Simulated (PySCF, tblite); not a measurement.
# C7H9FO: geometry, infrared bands and NMR shifts

What infrared bands and NMR shifts should C7H9FO (`C=C1C[C@](F)(OC)C1=C`) show?

The runs use tblite 0.8.0 and PySCF 2.14.0, with density-fitted response routines of our own; the level of theory stands in each step. All values are computed, except where a source is named. Atoms are numbered from 0 throughout.

## 1. The starting structure

18 atoms, charge 0, multiplicity 1; geometry from: force field or distance geometry start.

Bonds of the start (Å): C0–C1 1.33, C1–C2 1.52, C2–C3 1.57, C3–F4 1.34, C3–O5 1.45, O5–C6 1.42, C3–C7 1.53, C7–C8 1.33, C7–C1 1.42, C0–H9 1.10, C0–H10 1.09, C2–H11 1.09, C2–H12 1.09, C6–H13 1.10, C6–H14 1.09, C6–H15 1.08, C8–H16 1.09, C8–H17 1.08.

## 2. Relaxing the molecule with GFN2-xTB

Job settings and geometry (Å):

```
{"job": {"kind": "relax", "xc": "GFN2-xTB", "basis": "xTB"}, "charge": 0, "multiplicity": 1}
C     -2.592800    -0.904600     0.774500
C     -1.418200    -0.501700     0.306000
C     -0.136500    -1.246500    -0.036700
C      0.454500     0.125200    -0.526200
F      0.694800     0.178500    -1.846100
O      1.606100     0.573900     0.228300
C      2.854700     0.041000    -0.194400
C     -0.836800     0.758700    -0.012100
C     -1.264000     2.015100     0.061700
H     -3.392600    -0.183100     0.976200
H     -2.801600    -1.953400     0.959100
H      0.385000    -1.710700     0.799000
H     -0.234100    -1.988600    -0.828000
H      3.636400     0.381700     0.492700
H      2.822100    -1.046600    -0.169300
H      3.090700     0.389500    -1.186300
H     -2.249200     2.256500     0.458400
H     -0.627200     2.821400    -0.268600
```

Run with:

```bash
$ OMP_NUM_THREADS=1 python probes_run.py task.json out
```

One launch serves the whole session: the jobs run in the order shown.

Standard output:

```text
step      E/eV     max force
  0    -770.06669    2.675
  1    -770.19673    0.893
  2    -770.22141    0.835
  3    -770.23623    0.391
  4    -770.25032    0.335
  5    -770.25793    0.269
  6    -770.26208    0.154
  7    -770.26494    0.155
  8    -770.26688    0.143
  9    -770.26801    0.097
 10    -770.26880    0.070
 11    -770.26971    0.085
 12    -770.27065    0.112
 13    -770.27172    0.089
 14    -770.27279    0.096
 15    -770.27390    0.093
 16    -770.27488    0.096
 17    -770.27561    0.066
 18    -770.27611    0.052
 19    -770.27657    0.055
 20    -770.27708    0.084
 21    -770.27763    0.080
 22    -770.27811    0.058
 23    -770.27851    0.049
 24    -770.27893    0.050
 25    -770.27946    0.059
 26    -770.28006    0.071
 27    -770.28064    0.062
 28    -770.28121    0.058
 29    -770.28186    0.065
 30    -770.28258    0.063
 31    -770.28320    0.059
 32    -770.28358    0.040
 33    -770.28382    0.040
 34    -770.28405    0.038
 35    -770.28431    0.041
 36    -770.28459    0.039
 37    -770.28487    0.046
 38    -770.28515    0.052
 39    -770.28543    0.040
 40    -770.28571    0.033
 41    -770.28599    0.042
 42    -770.28627    0.041
 43    -770.28653    0.034
 44    -770.28673    0.028
 45    -770.28689    0.027
 46    -770.28707    0.033
 47    -770.28731    0.041
 48    -770.28758    0.042
 49    -770.28784    0.030
 50    -770.28807    0.029
 51    -770.28828    0.034
 52    -770.28850    0.036
 53    -770.28867    0.033
 54    -770.28878    0.025
 55    -770.28885    0.023
 56    -770.28892    0.022
 57    -770.28899    0.020
 58    -770.28906    0.018
 59    -770.28912    0.021
 60    -770.28920    0.021
 61    -770.28929    0.022
 62    -770.28937    0.022
 63    -770.28945    0.022
 64    -770.28954    0.026
 65    -770.28963    0.024
 66    -770.28970    0.021
 67    -770.28975    0.024
 68    -770.28982    0.024
 69    -770.28992    0.025
 70    -770.29005    0.029
 71    -770.29016    0.024
 72    -770.29023    0.018
 73    -770.29028    0.017
 74    -770.29034    0.026
 75    -770.29042    0.029
 76    -770.29047    0.018
 77    -770.29049    0.015
 78    -770.29051    0.011
 79    -770.29053    0.012
 80    -770.29055    0.011
 81    -770.29057    0.006
```

The steps of the relaxation: (not every step is listed)

```
step  energy from step 0 (eV)  largest force (eV/Å)
   0                   0.0000                2.6745
   1                  -0.1300                0.8927
   2                  -0.1547                0.8353
   3                  -0.1695                0.3907
   4                  -0.1836                0.3349
   5                  -0.1912                0.2691
   6                  -0.1954                0.1541
   7                  -0.1983                0.1546
   8                  -0.2002                0.1434
  14                  -0.2061                0.0958
  20                  -0.2104                0.0841
  26                  -0.2134                0.0706
  32                  -0.2169                0.0404
  38                  -0.2185                0.0522
  44                  -0.2200                0.0282
  50                  -0.2214                0.0288
  56                  -0.2222                0.0224
  62                  -0.2227                0.0220
  68                  -0.2231                0.0240
  74                  -0.2237                0.0259
  76                  -0.2238                0.0177
  77                  -0.2238                0.0150
  78                  -0.2238                0.0109
  79                  -0.2238                0.0116
  80                  -0.2239                0.0110
  81                  -0.2239                0.0065
```

Close pairs (by a distance rule), those that changed most:

```
  bond  before (Å)  after (Å)  change (Å)
 C3–O5       1.448      1.369      -0.079
 C3–F4       1.343      1.398      +0.055
 C1–C7       1.424      1.464      +0.040
 C2–C3       1.572      1.551      -0.021
 C0–H9       1.096      1.076      -0.020
C6–H15       1.078      1.093      +0.015
C8–H16       1.089      1.077      -0.012
 C1–C2       1.521      1.512      -0.009
```

The next job starts from the end point, and lists it.

## 3. Harmonic vibrations with GFN2-xTB

Job settings and geometry (Å):

```
{"job": {"kind": "ir", "xc": "GFN2-xTB", "basis": "xTB"}, "charge": 0, "multiplicity": 1}
C     -2.516117    -0.954829     0.812330
C     -1.370077    -0.517917     0.317668
C     -0.099273    -1.205313    -0.129664
C      0.466580     0.193765    -0.485556
F      0.654218     0.323243    -1.864858
O      1.580186     0.656959     0.163098
C      2.780297    -0.040299    -0.129808
C     -0.839599     0.806558    -0.011809
C     -1.271715     2.054935     0.043076
H     -3.309614    -0.275669     1.070705
H     -2.696949    -2.003628     0.974383
H      0.443482    -1.713800     0.665290
H     -0.205960    -1.866191    -0.987818
H      3.557194     0.455749     0.446527
H      2.711912    -1.091252     0.167669
H      3.014208     0.019611    -1.195805
H     -2.253730     2.291269     0.416429
H     -0.653802     2.873124    -0.283515
```

Standard output:

```text
mode    cm-1     km/mol
  1      53.9      0.86
  2     101.6      4.20
  3     135.1      1.96
  4     164.4      4.10
  5     224.9      2.26
  6     246.1      2.80
  7     314.5      3.08
  8     325.7      4.30
  9     364.7      1.42
 10     412.4     13.75
 11     538.9      1.22
 12     558.6      6.91
 13     627.9      2.33
 14     668.5      6.75
 15     751.7      0.11
 16     774.3     15.65
 17     841.1      3.21
 18     858.1     33.21
 19     886.2     30.12
 20     898.3     25.00
 21     925.7      2.45
 22    1003.3     73.33
 23    1011.8     28.70
 24    1047.0     41.23
 25    1080.3     55.07
 26    1118.2     62.39
 27    1132.0      8.32
 28    1164.1     59.97
 29    1180.4     37.37
 30    1210.7     27.89
 31    1267.6     90.61
 32    1377.7      3.33
 33    1396.9      1.32
 34    1402.6      1.43
 35    1417.4      4.93
 36    1462.6      4.74
 37    1476.3      6.61
 38    1732.0      2.71
 39    1739.9      5.82
 40    2938.0     37.19
 41    2964.7     25.55
 42    3004.0     20.32
 43    3012.0     14.91
 44    3037.9     13.72
 45    3104.6      8.73
 46    3108.1     10.52
 47    3135.9     18.28
 48    3138.5     19.95
```

Which atoms move in the most intense modes:

```
cm⁻¹  km/mol                                 atoms
1003    73.3                     C3 32 %, H12 11 %
1047    41.2   C3 27 %, O5 23 %, C6 18 %, H13 10 %
1080    55.1           H11 41 %, H12 23 %, C3 20 %
1118    62.4            C3 15 %, C7 14 %, H14 10 %
1164    60.0  H12 21 %, C3 19 %, C1 14 %, H11 13 %
1180    37.4   H13 24 %, O5 18 %, C3 17 %, C6 14 %
1268    90.6                      C3 43 %, C7 16 %
2938    37.2                              H14 88 %
```

## 4. Chemical shifts: PBE0/pcSseg-1

The job, as its differences from that of step 3:

```diff
@@ -1,2 +1,2 @@
-{"job": {"kind": "ir", "xc": "GFN2-xTB", "basis": "xTB"}, "charge": 0, "multiplicity": 1}
+{"job": {"kind": "nmr", "xc": "PBE0", "basis": "pcSseg-1"}, "charge": 0, "multiplicity": 1}
 C     -2.516117    -0.954829     0.812330
```

With the program's defaults for keys left out, this is: GIAO PBE0/pcSseg-1 NMR shielding, non-relativistic, gas phase.

Standard output:

```text
coarse grid: 15360 points
cycle   1  E = -446.4184875236  dE =  1.392e+00  |g| = 7.470e-01  |ddm| = 4.089e+00
cycle   2  E = -446.3482584655  dE =  7.023e-02  |g| = 1.019e+00  |ddm| = 1.292e+00
cycle   3  E = -446.5207721807  dE = -1.725e-01  |g| = 1.039e-01  |ddm| = 7.441e-01
cycle   4  E = -446.5227259557  dE = -1.954e-03  |g| = 5.026e-02  |ddm| = 1.454e-01
cycle   5  E = -446.5232789976  dE = -5.530e-04  |g| = 1.892e-02  |ddm| = 5.560e-02
cycle   6  E = -446.5233614619  dE = -8.246e-05  |g| = 3.265e-03  |ddm| = 1.491e-02
cycle   7  E = -446.5233636457  dE = -2.184e-06  |g| = 1.023e-03  |ddm| = 3.513e-03
final grid: 149616 points
cycle   8  E = -446.5968181375  dE = -4.726e-05  |g| = 1.236e-02  |ddm| = 5.151e-02
cycle   9  E = -446.5967928499  dE =  2.529e-05  |g| = 1.736e-02  |ddm| = 2.078e-02
cycle  10  E = -446.5968479421  dE = -5.509e-05  |g| = 1.847e-03  |ddm| = 1.238e-02
cycle  11  E = -446.5968486749  dE = -7.328e-07  |g| = 3.921e-04  |ddm| = 1.497e-03
cycle  12  E = -446.5968487022  dE = -2.731e-08  |g| = 1.985e-04  |ddm| = 5.222e-04
cycle  13  E = -446.5968487116  dE = -9.355e-09  |g| = 4.237e-05  |ddm| = 2.206e-04
cycle  14  E = -446.5968487119  dE = -2.757e-10  |g| = 1.475e-05  |ddm| = 4.117e-05
converged SCF energy = -446.5968487119

GIAO shielding tensors (ppm)
atom      isotropic    diamagn.    paramagn.     s11        s22        s33       span
  0 C       72.938     253.623    -180.686    -35.569     82.443    171.939    207.508
  1 C       39.095     260.580    -221.485    -76.037     40.326    152.996    229.032
  2 C      142.719     251.555    -108.836    126.673    139.606    161.877     35.203
  3 C       69.868     244.971    -175.104     48.158     65.034     96.411     48.253
  4 F      302.490     478.021    -175.531    217.061    312.952    377.456    160.394
  5 O      253.961     398.925    -144.964    183.913    267.922    310.048    126.135
  6 C      134.724     244.040    -109.316    108.296    111.822    184.054     75.758
  7 C       29.451     257.077    -227.625    -76.935     41.781    123.509    200.444
  8 C       71.085     255.100    -184.015    -34.084     68.895    178.444    212.528
  9 H       25.806      30.298      -4.492     23.066     24.607     29.746      6.680
 10 H       26.309      29.949      -3.640     23.291     25.138     30.496      7.205
 11 H       28.568      31.431      -2.864     24.556     29.257     31.889      7.333
 12 H       28.699      30.480      -1.781     25.450     28.042     32.605      7.155
 13 H       28.107      28.113      -0.005     24.057     25.961     34.304     10.247
 14 H       28.372      29.578      -1.206     24.155     27.123     33.837      9.681
 15 H       27.894      28.761      -0.867     23.525     26.423     33.734     10.209
 16 H       25.852      30.191      -4.339     23.703     24.751     29.104      5.401
 17 H       25.853      31.161      -5.308     22.709     24.594     30.257      7.548
```

It took 32 s on 1 thread of Arm Neoverse V1, shared host; peak memory 0.88 GiB.

Shifts follow as δ = σ(reference) − σ, with reference shieldings (ppm) from runs at the same level and on the same kind of geometry: 1H TMS 31.72, 13C TMS 186.9, 19F CFCl3 170.9, 17O H2O 336.1. The references are single molecules in the gas phase, so shifts against H2O, NH3 or PH3 are not on the usual liquid scales. Atoms listed in one row are averaged.

```
        atoms                                             environment  σ (ppm)  δ (ppm)  δ scaled to CDCl3
           C7                         fully substituted alkene carbon     29.5    157.5              151.8
           C1                         fully substituted alkene carbon     39.1    147.8              142.4
           C3  allylic fully substituted sp3 carbon bonded to F and O     69.9    117.1              112.3
           C8                                    terminal =CH2 carbon     71.1    115.8              111.1
           C0                                    terminal =CH2 carbon     72.9    114.0              109.3
           C6                               methyl carbon bonded to O    134.7     52.2               49.0
           C2                                         allylic sp3 CH2    142.7     44.2               41.2
           H9                      hydrogen on a terminal =CH2 carbon    25.81     5.91               5.68
          H16                      hydrogen on a terminal =CH2 carbon    25.85     5.86               5.63
          H17                      hydrogen on a terminal =CH2 carbon    25.85     5.86               5.63
          H10                      hydrogen on a terminal =CH2 carbon    26.31     5.41               5.20
H13, H14, H15                 hydrogen on a methyl carbon bonded to O    28.12     3.59               3.49
          H11                          hydrogen on an allylic sp3 CH2    28.57     3.15               3.07
          H12                          hydrogen on an allylic sp3 CH2    28.70     3.02               2.95
           F4                               fluorine on an sp3 carbon    302.5   -131.5                  –
           O5                                            ether oxygen    254.0     82.1                  –
```

The scaled column applies a straight-line fit of computed shieldings to shifts measured in CDCl3, and one for carbons that bear F (root-mean-square error 0.16 ppm for H, 1.9 ppm for C).

The run also stored atomic charges by several schemes (e):

```
atoms  Mulliken    IAO  Hirshfeld  ESP fit
   C0     -0.03  -0.33      -0.10    -0.64
   C1     -0.40   0.01       0.00     0.38
   C2      0.01  -0.32      -0.09    -0.58
   C3      0.28   0.47       0.16     0.66
   F4     -0.33  -0.34      -0.13    -0.27
   O5     -0.48  -0.37      -0.14    -0.36
   C6     -0.03  -0.21      -0.04    -0.16
   C7     -0.12  -0.02      -0.02    -0.20
   C8      0.01  -0.29      -0.08    -0.38
```

Mayer bond orders: C0–C1 2.00, C1–C2 1.05, C2–C3 0.99, C3–F4 0.87, C3–O5 1.01, O5–C6 0.90, C3–C7 0.92, C7–C8 1.98, C7–C1 0.98.

Ring of atoms C1, C2, C3, C7: NICS(0) 3.7, NICS(1) -1.7, NICS(1)zz 2.1 ppm.

## 5. Results

```
                                 quantity                                              value
strongest single infrared mode (GFN2-xTB)                               1268 cm⁻¹, 91 km/mol
             zero-point energy (GFN2-xTB)                                      87.7 kcal/mol
   13C shifts against TMS (PBE0/pcSseg-1)  157.5, 147.8, 117.1, 115.8, 114.0, 52.2, 44.2 ppm
    1H shifts against TMS (PBE0/pcSseg-1)       5.91, 5.86, 5.86, 5.41, 3.59, 3.15, 3.02 ppm
 19F shifts against CFCl3 (PBE0/pcSseg-1)                                         -131.5 ppm
   17O shifts against H2O (PBE0/pcSseg-1)                                           82.1 ppm
```

What this shows: Over 81 steps the energy fell by 0.224 eV; of the bonded pairs, C3–O5 changed most, 1.448 to 1.369 Å. All 48 modes are real, so the xTB geometry is a minimum. The strongest single mode, at 1268 cm⁻¹, is spread over many atoms; the largest shares are those of C3, C7. GFN2-xTB is a fitted tight-binding method: band positions and strengths are rough. Its intensities can rank the bands wrongly. At PBE0/pcSseg-1: The widest tensor belongs to C1: span 229 ppm, with a paramagnetic part of -221 ppm.
